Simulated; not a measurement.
# PdPt3: what a guessed cell relaxes into, part 2 of 2

The task: take a trial cell of PdPt3 to zero force and stress.

DFT PBE, scalar-relativistic, plane waves, PAW. The steps go on from the part before.

### 4 Spin check on a coarse mesh

Input file input.yaml:

```yaml
crystal:
  lattice:
    - [0.0, 3.1557084551, 3.1557084551]
    - [3.1557084551, 0.0, 3.1557084551]
    - [3.1557084551, 3.1557084551, 0.0]
  atoms:
    - { symbol: Pd, position: [0.5, 0.5, 0.5], spin: 1.0 }
    - { symbol: Pt, position: [0.25, 0.25, 0.25] }
    - { symbol: Pt, position: [0.75, 0.75, 0.75] }
    - { symbol: Pt, position: [0.0, 0.0, 0.0] }
basis:
  ecutwfc: 420
kpoints:
  mp_grid: { grid: [6, 6, 6] }
hamiltonian:
  xc: pbe
scf:
  occupations: { method: gaussian, width: 0.1 }
  lower_state_search: "off"
output:
  forces: true
  stress: true
  eigenvalues: true
  populations: true
magnetization:
  spin_polarized: true
```

On the command line:

```bash
$ dft run input.yaml --threads 1 --pin off --max-ram 2560MiB --backend cpu --events-out ev --progress --plain --runs-dir out
```

Standard output (excerpt; [...] marks lines left out):

```text
[...]
SCF converged after 15 iterations
Magnetization: 0.0000 μB (36.0000 up, 36.0000 down)
Absolute magnetization: 0.0000 μB (∫|ρ↑−ρ↓|, with the PAW one-centre terms)
Spin contamination: 0.0000 ħ² per cell (⟨S²⟩ above its minimum at these occupations)
Per-site moments (μB) at R_I (Å): [(5.612252149807551e-7, 1.1273310217347519), (4.3804072124566813e-7, 1.127331021734752), (4.380407217168335e-7, 1.1273310217347519), (2.2650625960479323e-6, 1.127331021734752)]
Free energy (F): -44541.618692 eV
[...]
E sigma→0 (E₀):  -44541.605145 eV
Entropy (-TS):   -0.027094 eV (-6.774 meV/atom)
Fermi energy:    21.099204 eV
[...]
--- Forces (eV/Å), atoms counted from 1 ---
  atom   1  Pd     0.00000000    -0.00000000     0.00000000
  atom   2  Pt    -0.00000000    -0.00000000     0.00000000
  atom   3  Pt    -0.00000000     0.00000000     0.00000000
  atom   4  Pt    -0.00000000     0.00000000    -0.00000000
[...]
--- Stress (GPa, compression-positive) ---
        0.037057       0.000000      -0.000000
       -0.000000       0.037057       0.000000
        0.000000       0.000000       0.037057
  P = ⅓ Tr σ = 0.0371 GPa (0.371 kbar)
--- Band table (eV; the first three rows and the last of 32) ---
[...]
--- Löwdin populations: 4 sites ---
  site symbol       q [e]    m [muB]
     0     Pd     17.2218     0.0000
     1     Pt     18.0802     0.0000
     2     Pt     18.0802     0.0000
     3     Pt     17.9161     0.0000
  spilling = 0.009747 (of n_electrons = 72.000000)
```

Run time: 8 s. Hardware: 1 thread of Intel Xeon Platinum 8259CL at 2.50GHz (Skylake/Cascade Lake), shared host; peak memory 0.43 GiB.

By site:

```
atom  Löwdin electrons
 Pd1             17.22
 Pt2             18.08
 Pt3             18.08
 Pt4             17.92
```

The Löwdin counts miss 0.70 of the 72 electrons, which the atomic orbitals do not span, so they are no charges.

The same cell is solved with trial moments on Pd. The largest site moment that stays is 0.00 μB and the cell's total 0.00 μB. The workflow keeps spin only above 0.25 μB on a site, so the next run goes without spin.

### 5 Full relaxation

The end of the coarse run is made exact in the group found at a tolerance of 0.06 Å and reduced to its primitive cell.

Input file input.yaml:

```yaml
crystal:
  lattice:
    - [0.0, 3.1557084551, 3.1557084551]
    - [3.1557084551, 0.0, 3.1557084551]
    - [3.1557084551, 3.1557084551, 0.0]
  atoms:
    - { symbol: Pd, position: [0.5, 0.5, 0.5] }
    - { symbol: Pt, position: [0.25, 0.25, 0.25] }
    - { symbol: Pt, position: [0.75, 0.75, 0.75] }
    - { symbol: Pt, position: [0.0, 0.0, 0.0] }
basis:
  ecutwfc: 420
kpoints:
  mp_grid: { grid: [12, 12, 12] }
hamiltonian:
  xc: pbe
scf:
  occupations: { method: gaussian, width: 0.1 }
output:
  forces: true
  stress: true
  eigenvalues: true
relax:
  adjacent_minimum: "off"
  f_tol: 0.01
  max_steps: 80
  cell: { stress_tol: 0.05 }
```

On the command line:

```bash
$ dft run input.yaml --threads 1 --pin off --max-ram 2560MiB --backend cpu --events-out ev --progress --plain --runs-dir out
```

Standard output:

```text
Warning: RAYON_NUM_THREADS=1 ignored (pool sized by the plan → 1); use --threads N
[... 9 set-up lines as earlier in the session ...]
Crystal: 4 atoms, lattice volume = 62.852 Å³
Basis set: ecut = 420 eV, 1243 PW (Γ), exchange–correlation on 60×60×60 points (8 copies of the dense FFT grid, shifted against one another)
Bands: 44, of which v1, the nominal top of the filled ones, is band 36 counted from 1 (35 counted from 0)
[... 2 set-up lines as earlier in the session ...]
k-points: 72 of 1728
[... 8 set-up lines as earlier in the session ...]
SCF iter   1: F=—  HF=-44541.628887 eV  |F-HF|=—  |Δ(HF+E_count)|=         —  Δρ=4.38e-3  dr2=3.97e-3  ethr=1.77e-3  ⟨swp⟩=5.3  Hψ=11372  notcnv=0  defer=80
preconditioner: auto → Kerker (q_TF=auto, 2.791 Å⁻¹)  [metal: Δε(μ)=0.011 eV  Ē_g=8.842 eV  σ=0.100 eV  W_gap=0.06  n_scr=14 (ndim 8)  ℏωp=29.6 eV  f_vac=0.000  D(μ)=3.64/eV (n_scr^D=26)]
SCF iter   2: F=—  HF=-44541.630155 eV  |F-HF|=—  |Δ(HF+E_count)|=   1.27e-3  Δρ=2.42e-3  dr2=1.04e-3  ethr=5.52e-6  ⟨swp⟩=1.6  Hψ=3861  notcnv=0  defer=80
SCF iter   3: F=—  HF=-44541.630742 eV  |F-HF|=—  |Δ(HF+E_count)|=   5.87e-4  Δρ=2.46e-4  dr2=2.21e-5  ethr=1.44e-6  ⟨swp⟩=2.8  Hψ=4397  notcnv=0  defer=80
SCF iter   4: F=—  HF=-44541.630754 eV  |F-HF|=—  |Δ(HF+E_count)|=   1.21e-5  Δρ=6.17e-5  dr2=1.65e-6  ethr=3.07e-8  ⟨swp⟩=2.3  Hψ=5292  notcnv=0  defer=80
SCF iter   5: F=—  HF=-44541.630754 eV  |F-HF|=—  |Δ(HF+E_count)|=   2.71e-7  Δρ=1.30e-5  dr2=1.73e-7  ethr=2.29e-9  ⟨swp⟩=2.6  Hψ=4606  notcnv=0  defer=80
SCF iter   6: F=-44541.630754 eV  HF=-44541.630754 eV  |F-HF|=4.05e-9  |Δ(HF+E_count)|=   1.13e-8  Δρ=3.80e-6  dr2=9.95e-9  ethr=1.39e-10  ⟨swp⟩=7.2  Hψ=9966  notcnv=0
SCF 1 converged in 6 iterations: F = -44541.630754 eV  dr2 = 9.95e-9
relax step   1: F+E_penalty+E_count = -44541.63075409 eV  Δ(F+E_penalty+E_count) = +0.000e0 eV  max|allowed force component| = 2.891e-18 eV/Å  Δτ_max = 0.0000 Å  P = -0.338 GPa  Ω = 62.852 Å³  (6 SCF iters, dr2 threshold 1.00e-7 eV, accepted)
Crystal: 4 atoms, lattice volume = 62.587 Å³
[... 2 set-up lines as earlier in the session ...]
iter 1 solved again at ethr=2.16e-7 eV; its pass at ethr=3.10e-3 eV (dr2=1.56e-4 eV) is discarded
SCF iter   1: F=—  HF=-44541.630682 eV  |F-HF|=—  |Δ(HF+E_count)|=         —  Δρ=4.53e-4  dr2=1.71e-4  ethr=2.16e-7  ⟨swp⟩=2.0  Hψ=12542  notcnv=0
preconditioner: auto → Kerker (q_TF=auto, 2.793 Å⁻¹)  [metal: Δε(μ)=0.014 eV  Ē_g=8.879 eV  σ=0.100 eV  W_gap=0.08  n_scr=14 (ndim 8)  ℏωp=29.7 eV  f_vac=0.000  D(μ)=3.59/eV (n_scr^D=26)]
SCF iter   2: F=—  HF=-44541.630665 eV  |F-HF|=—  |Δ(HF+E_count)|=   1.78e-5  Δρ=2.38e-4  dr2=4.60e-5  ethr=2.16e-7  ⟨swp⟩=1.0  Hψ=3168  notcnv=0
SCF iter   3: F=—  HF=-44541.630658 eV  |F-HF|=—  |Δ(HF+E_count)|=   6.62e-6  Δρ=4.95e-5  dr2=2.48e-6  ethr=6.39e-8  ⟨swp⟩=1.0  Hψ=3168  notcnv=0
iter 4 did not close the SCF: its close was put off for the readings that it lacked (scf_convergence_deferred on its scf_iter line)
SCF iter   4: F=-44541.630658 eV  HF=-44541.630658 eV  |F-HF|=7.06e-9  |Δ(HF+E_count)|=   3.58e-7  Δρ=1.26e-5  dr2=5.93e-8  ethr=3.45e-9  ⟨swp⟩=1.0  Hψ=3169  notcnv=0
iter 5 did not close the SCF: its close was put off for the readings that it lacked (scf_convergence_deferred on its scf_iter line)
SCF iter   5: F=-44541.630658 eV  HF=-44541.630658 eV  |F-HF|=3.46e-9  |Δ(HF+E_count)|=   3.36e-9  Δρ=2.49e-6  dr2=4.93e-9  ethr=8.24e-11  ⟨swp⟩=2.1  Hψ=4556  notcnv=0
SCF iter   6: F=-44541.630658 eV  HF=-44541.630658 eV  |F-HF|=1.38e-10  |Δ(HF+E_count)|=  2.98e-10  Δρ=6.38e-7  dr2=2.99e-10  ethr=6.85e-12  ⟨swp⟩=1.0  Hψ=7838  notcnv=0
SCF 2 converged in 6 iterations: F = -44541.630658 eV  dr2 = 2.99e-10
relax step   2: F+E_penalty+E_count = -44541.63065763 eV  Δ(F+E_penalty+E_count) = +9.646e-5 eV  max|allowed force component| = 1.503e-17 eV/Å  Δτ_max = 0.0000 Å  P = +0.596 GPa  Ω = 62.587 Å³  energy of the carried Pulay correction = +1.136e-4 eV  (6 SCF iters, dr2 threshold 2.85e-7 eV, rejected (line search))
Crystal: 4 atoms, lattice volume = 62.756 Å³
iter 1 solved again at ethr=8.70e-8 eV; its pass at ethr=3.10e-3 eV (dr2=6.26e-5 eV) is discarded
SCF iter   1: F=—  HF=-44541.630900 eV  |F-HF|=—  |Δ(HF+E_count)|=         —  Δρ=2.89e-4  dr2=6.93e-5  ethr=8.70e-8  ⟨swp⟩=2.0  Hψ=12222  notcnv=0
preconditioner: auto → Kerker (q_TF=auto, 2.791 Å⁻¹)  [metal: Δε(μ)=0.016 eV  Ē_g=8.855 eV  σ=0.100 eV  W_gap=0.09  n_scr=14 (ndim 8)  ℏωp=29.6 eV  f_vac=0.000  D(μ)=3.62/eV (n_scr^D=26)]
SCF iter   2: F=—  HF=-44541.630898 eV  |F-HF|=—  |Δ(HF+E_count)|=   2.27e-6  Δρ=1.52e-4  dr2=1.85e-5  ethr=8.70e-8  ⟨swp⟩=1.0  Hψ=3168  notcnv=0
SCF iter   3: F=—  HF=-44541.630897 eV  |F-HF|=—  |Δ(HF+E_count)|=   1.21e-6  Δρ=3.15e-5  dr2=9.90e-7  ethr=2.57e-8  ⟨swp⟩=1.0  Hψ=3168  notcnv=0
SCF iter   4: F=—  HF=-44541.630897 eV  |F-HF|=—  |Δ(HF+E_count)|=   6.75e-7  Δρ=7.96e-6  dr2=2.35e-8  ethr=1.38e-9  ⟨swp⟩=1.0  Hψ=3169  notcnv=0
SCF iter   5: F=—  HF=-44541.630897 eV  |F-HF|=—  |Δ(HF+E_count)|=   1.61e-9  Δρ=1.58e-6  dr2=1.99e-9  ethr=3.26e-11  ⟨swp⟩=2.1  Hψ=4570  notcnv=0
SCF iter   6: F=—  HF=-44541.630897 eV  |F-HF|=—  |Δ(HF+E_count)|=  1.09e-10  Δρ=4.01e-7  dr2=1.17e-10  ethr=2.76e-12  ⟨swp⟩=1.6  Hψ=4176  notcnv=0
SCF iter   7: F=-44541.630897 eV  HF=-44541.630897 eV  |F-HF|=7.28e-12  |Δ(HF+E_count)|=  7.28e-12  Δρ=8.67e-8  dr2=3.74e-12  ethr=1.00e-12  ⟨swp⟩=3.9  Hψ=9208  notcnv=0
SCF 3 converged in 7 iterations: F = -44541.630897 eV  dr2 = 3.74e-12
relax step   3: F+E_penalty+E_count = -44541.63089739 eV  Δ(F+E_penalty+E_count) = -1.433e-4 eV  max|allowed force component| = 5.320e-17 eV/Å  Δτ_max = 0.0000 Å  P = -0.002 GPa  Ω = 62.756 Å³  energy of the carried Pulay correction = +4.116e-5 eV  (7 SCF iters, accepted)
[... 1 set-up line as earlier in the session ...]
iter 1 solved again at ethr=2.24e-8 eV; its pass at ethr=3.10e-3 eV (dr2=1.61e-5 eV) is discarded
SCF iter   1: F=—  HF=-44541.630856 eV  |F-HF|=—  |Δ(HF+E_count)|=         —  Δρ=4.45e-6  dr2=2.26e-9  ethr=2.24e-8  ⟨swp⟩=3.2  Hψ=18840  notcnv=0
preconditioner: auto → Kerker (q_TF=auto, 2.791 Å⁻¹)  [metal: Δε(μ)=0.015 eV  Ē_g=8.855 eV  σ=0.100 eV  W_gap=0.08  n_scr=14 (ndim 8)  ℏωp=29.6 eV  f_vac=0.000  D(μ)=3.62/eV (n_scr^D=26)]
SCF iter   2: F=—  HF=-44541.630855 eV  |F-HF|=—  |Δ(HF+E_count)|=   1.48e-6  Δρ=2.39e-6  dr2=5.99e-10  ethr=3.13e-12  ⟨swp⟩=2.8  Hψ=6633  notcnv=0
iter 3 did not close the SCF: its close was put off for the readings that it lacked (scf_convergence_deferred on its scf_iter line)
SCF iter   3: F=-44541.630855 eV  HF=-44541.630855 eV  |F-HF|=0.00e0  |Δ(HF+E_count)|=  1.31e-10  Δρ=3.57e-7  dr2=1.48e-11  ethr=1.00e-12  ⟨swp⟩=3.0  Hψ=5687  notcnv=0
iter 4 did not close the SCF: its close was put off for the readings that it lacked (scf_convergence_deferred on its scf_iter line)
SCF iter   4: F=-44541.630855 eV  HF=-44541.630855 eV  |F-HF|=1.46e-11  |Δ(HF+E_count)|=    0.00e0  Δρ=5.08e-8  dr2=3.71e-13  ethr=1.00e-12  ⟨swp⟩=1.0  Hψ=3168  notcnv=0
iter 5 did not close the SCF: its close was put off for the readings that it lacked (scf_convergence_deferred on its scf_iter line)
SCF iter   5: F=-44541.630855 eV  HF=-44541.630855 eV  |F-HF|=7.28e-12  |Δ(HF+E_count)|=  7.28e-12  Δρ=8.25e-9  dr2=1.33e-14  ethr=1.00e-12  ⟨swp⟩=1.0  Hψ=3168  notcnv=0
iter 6 did not close the SCF: its close was put off for the readings that it lacked (scf_convergence_deferred on its scf_iter line)
SCF iter   6: F=-44541.630855 eV  HF=-44541.630855 eV  |F-HF|=7.28e-12  |Δ(HF+E_count)|=  1.46e-11  Δρ=1.57e-9  dr2=1.04e-15  ethr=1.00e-12  ⟨swp⟩=1.0  Hψ=3168  notcnv=0
SCF iter   7: F=-44541.630855 eV  HF=-44541.630855 eV  |F-HF|=0.00e0  |Δ(HF+E_count)|=  1.46e-11  Δρ=2.11e-10  dr2=4.53e-17  ethr=1.00e-12  ⟨swp⟩=1.3  Hψ=6716  notcnv=0
SCF 4 converged in 7 iterations: F = -44541.630855 eV  dr2 = 4.53e-17
relax step   4: F+E_penalty+E_count = -44541.63085473 eV  Δ(F+E_penalty+E_count) = +4.267e-5 eV  max|allowed force component| = 5.956e-17 eV/Å  Δτ_max = 0.0000 Å  P = -0.001 GPa  Ω = 62.756 Å³  stress off target by 1.17e-3 GPa  SCF on the basis re-selected at this cell (its energy is not comparable with the rows above)  (7 SCF iters)
basis re-selected at this cell: Δ(F+E_penalty+E_count) = +4.267e-5 eV, ΔP = +0.001 GPa vs the last step (what re-selecting the basis moved, of the pressure what is left beyond the Pulay correction that the steps carried, after the strain that the cell walked since its last selection, with what the two solves' SCF thresholds leave and, on support functions, any second-order correction that the steps lacked; it is no measure of the basis error at this ecutwfc). This SCF's stress stands 1.17e-3 GPa from its target on what of the cell is left free (relax.cell.stress_tol is 5.00e-2 GPa) and its largest allowed force component is 5.96e-17 eV/Å (relax.f_tol is 1.00e-2 eV/Å): within both
SCF converged after 7 iterations
Free energy (F): -44541.630855 eV
Harris-Foulkes:  -44541.630855 eV  (|F-HF|=0.00e0)
Internal energy: -44541.612767 eV  (E = F + TS)
E sigma→0 (E₀):  -44541.621811 eV
Entropy (-TS):   -0.018088 eV (-4.522 meV/atom)
Fermi energy:    21.042779 eV
--- Per-component energies (eV) ---
  E_band       = -599.478719
  E_kinetic    = 2424.723745
  E_local      = -6376.713205  (includes V_loc(G=0)·N_el)
  E_nonlocal   = 817.569742
  E_hartree    = 2424.417769
  E_xc         = -953.024325
  E_vxc        = -1118.783194  (∫ρ·V_xc dr)
  E_paw        = -32112.412740  (= ΣΔE_a)
  E_vpaw       = -1195.112144  (= ΣTr[D̂ρ^β])
  E_aug_tail   = 0.000798  (compensation charges beyond the density's cutoff)
  E_ewald      = -10766.174550
  E_smearing   = -0.018088  (= −TS)
  E_closure    = 0.000000  (closes the sum)
  Σ components = -44541.630855   (vs F -44541.630855, Δ=0.00e0)
--- Forces (eV/Å), atoms counted from 1 ---
  atom   1  Pd     0.00000000    -0.00000000     0.00000000
  atom   2  Pt    -0.00000000     0.00000000     0.00000000
  atom   3  Pt    -0.00000000    -0.00000000    -0.00000000
  atom   4  Pt    -0.00000000     0.00000000    -0.00000000
  max |Σ_I F_I| component: 1.39e-17 eV/Å
--- Stress (GPa, compression-positive) ---
       -0.001173       0.000000      -0.000000
        0.000000      -0.001173       0.000000
       -0.000000       0.000000      -0.001173
  P = ⅓ Tr σ = -0.0012 GPa (-0.012 kbar)
--- Band table (eV; the first three rows and the last of 72) ---
  k-point 0: bands = ["-77.0519", "-76.8883", "-76.8861", "-63.1280", "-31.3218", "-31.3218", "-31.3218", "-31.1401", "-31.1401", "-31.1401", "-31.0428", "-31.0428", "-31.0428", "-28.8567", "-28.8567", "-28.8567", "12.1314", "15.2424", "15.2424", "16.9405", "16.9405", "16.9405", "17.0016", "17.0016", "17.0016", "17.7746", "17.7746", "17.7746", "20.0118", "20.0118", "20.3147", "20.3147", "20.5744", "20.5744", "21.4659", "21.4659", "21.4659", "26.1500", "27.2583", "29.0668", "29.0668", "29.0668", "30.0505", "30.0505"]
  k-point 1: bands = ["-77.0518", "-76.8883", "-76.8862", "-63.1280", "-31.3233", "-31.3233", "-31.3223", "-31.1387", "-31.1387", "-31.1367", "-31.0457", "-31.0427", "-31.0427", "-28.8569", "-28.8566", "-28.8566", "12.2350", "15.3012", "15.3012", "16.5877", "16.8013", "16.8013", "17.1505", "17.1505", "17.2586", "17.7514", "17.7514", "17.8636", "19.9925", "19.9925", "20.3012", "20.3012", "20.5523", "20.5523", "21.1737", "21.4187", "21.4187", "26.1622", "27.2343", "28.9953", "29.0717", "29.0717", "29.1472", "29.6760"]
  k-point 2: bands = ["-77.0515", "-76.8884", "-76.8864", "-63.1280", "-31.3274", "-31.3274", "-31.3231", "-31.1350", "-31.1350", "-31.1268", "-31.0546", "-31.0425", "-31.0425", "-28.8573", "-28.8563", "-28.8563", "12.5377", "15.4734", "15.4734", "16.2414", "16.6757", "16.6757", "17.2941", "17.2941", "17.3245", "17.6808", "17.6808", "18.1322", "19.9466", "19.9466", "20.2663", "20.2663", "20.4142", "20.4894", "20.4894", "21.2869", "21.2869", "25.8945", "27.0346", "28.6918", "28.9909", "28.9909", "29.0665", "29.3151"]
  k-point 71: bands = ["-77.0496", "-76.8883", "-76.8883", "-63.1281", "-31.3681", "-31.3242", "-31.3242", "-31.1545", "-31.0861", "-31.0860", "-31.0642", "-31.0642", "-31.0459", "-28.8575", "-28.8575", "-28.8533", "15.2617", "15.2617", "15.2803", "15.7152", "16.9001", "17.0646", "17.0646", "17.2388", "17.9312", "17.9986", "17.9986", "18.2836", "19.4655", "19.4655", "19.4661", "19.4878", "20.9102", "20.9837", "20.9837", "21.2089", "21.3999", "21.6491", "21.6491", "21.8358", "30.6558", "30.6558", "31.0266", "31.8261"]
--- Relaxed structure (3 steps of the walk, 2 accepted, 1 SCFs on fresh bases) ---
  F+E_penalty+E_count = -44541.63085473 eV   max|allowed force component| = 5.956e-17 eV/Å   (the final SCF, on the basis selected at the relaxed cell)
  cell:  # Å, volume = 62.7561 Å³
    - [6.130369477077508e-35, 3.1540988829288255, 3.1540988829288255]
    - [3.1540988829288255, 3.8215290246716934e-35, 3.1540988829288255]
    - [3.1540988829288255, 3.1540988829288255, -1.5126885722658793e-35]
  atoms:
    - { symbol: Pd, position: [0.5, 0.5, 0.5] }
    - { symbol: Pt, position: [0.25, 0.25, 0.25] }
    - { symbol: Pt, position: [0.75, 0.75, 0.75] }
    - { symbol: Pt, position: [-9.13861186814217e-37, 6.7546261634094304e-37, 6.35729521262064e-37] }
```

It took 36 s on 1 thread of Intel Xeon Platinum 8259CL at 2.50GHz (Skylake/Cascade Lake), shared host; peak memory 0.48 GiB.

Relaxation path:

| step | E - E(step 1) (eV/cell) | largest force component (eV/Å) | pressure (GPa) | volume (Å³) |
| --- | --- | --- | --- | --- |
| 1 | 0.0000 | 0.0000 | -0.34 | 62.85 |
| 2 | 0.0001 | 0.0000 | 0.60 | 62.59 |
| 3 | -0.0001 | 0.0000 | 0.00 | 62.76 |
| 4 | -0.0001 | 0.0000 | 0.00 | 62.76 |

Step 1 is the start. Step 4 repeats the geometry before it on a plane-wave basis chosen anew for that cell, so its energy need not be comparable with the rows above. Step 2 was tried and not accepted.

Lengths and angles in the start's conventional setting:

|  | before | after | change |
| --- | --- | --- | --- |
| a (Å) | 6.311 | 6.308 | -0.1 % |
| b (Å) | 6.311 | 6.308 | -0.1 % |
| c (Å) | 6.311 | 6.308 | -0.1 % |
| volume (Å³/atom) | 15.71 | 15.69 | -0.2 % |
| shortest distance (Å) | 2.733 | 2.732 | -0.1 % |
| space group (0.01 Å) | Fm-3m | Fm-3m | same |

Forces and stress were held to the start's 48 operations: a distortion of lower symmetry was not tested.

### 6 What came out

What follows sums up all 2 parts. Changes of volume or cell count from the first structure of part 1.

```
                              quantity                                                                      value
symmetry at the end (tolerance 0.05 Å)                                                space group Fm-3m (No. 225)
                     conventional cell  a = 6.308 Å, b = 6.308 Å, c = 6.308 Å, α = 90.00°, β = 90.00°, γ = 90.00°
                                volume                                                              15.69 Å³/atom
              energy over the elements                                                              +0.07 eV/atom
                       gap on the mesh                                                               none (metal)
```

What this shows: The space group Fm-3m (No. 225) is kept, and the volume per atom shrinks by 2.5 % from the first guess. With a positive formation energy it can't be a ground state. No finished test with a distortion of lower symmetry is shown, so the end may be a saddle point. The runs treat Pt without spin-orbit coupling. Other magnetic orders were not searched.
